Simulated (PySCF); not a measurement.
**triplet CsNa at UMP2/SBKJC (core potential)**

Wanted: a single-point energy of triplet CsNa. Input form: a Python script.

Program for the calculation: PySCF 2.14.0.

## 1. The structure to begin with

The species is CsNa (2 atoms), typed as a triplet with charge 0. As SMILES of the parent species, `[Na][Cs]`. The shape comes from GFN2-xTB, which is rough for such elements, and wasn't checked as a minimum. That shape belongs to the parent species and isn't relaxed for this state.

Bond lengths: Na1–Cs2 3.386 Å.

## 2. The energy at UMP2/SBKJC (core potential)

Contents of job.py:

```python
from pyscf import gto, mp

mol = gto.Mole()
mol.atom = '''
Na     0.000000     0.000000     0.000000
Cs     0.000000     0.000000     3.386320
'''
mol.spin = 2
mol.basis = 'sbkjc'
mol.max_memory = 1860
mol.verbose = 3
mol.ecp = {'Na': 'sbkjc', 'Cs': 'sbkjc'}
mol.build()

mf = mol.UHF()
mf.conv_tol = 1e-10
mf.kernel()
if not mf.converged:
    mf = mf.newton().run(mf.mo_coeff, mf.mo_occ)

pt = mp.MP2(mf).run()
e_final = pt.e_tot
print('Final energy', e_final)
```

The run is started by

```bash
OMP_NUM_THREADS=1 python job.py
```

The log of the run:

```text
WARN: HOMO -0.0154673462499583 >= LUMO -0.119297192217207

converged SCF energy = -0.282248223587017  <S^2> = 2  2S+1 = 3
E(UMP2) = -0.282952774618209  E_corr = -0.00070455103119159
E(SCS-UMP2) = -0.282483073930748  E_corr = -0.00023485034373053
Final energy -0.28295277461820867
```

Run time: 0.8 s. Hardware: 1 thread of Arm Neoverse V1, shared host; peak memory 0.12 GiB.

## 3. Results

Level: UMP2/SBKJC (core potential).

```
                                                  quantity     value
                      dipole moment (Hartree–Fock density)    1.59 D
HOMO energy (Hartree–Fock orbitals) (highest over α and β)  -3.16 eV
 LUMO energy (Hartree–Fock orbitals) (lowest over α and β)  -0.11 eV
                                        correlation energy  -0.7 mEh
                                                      ⟨S²⟩     2.000
```
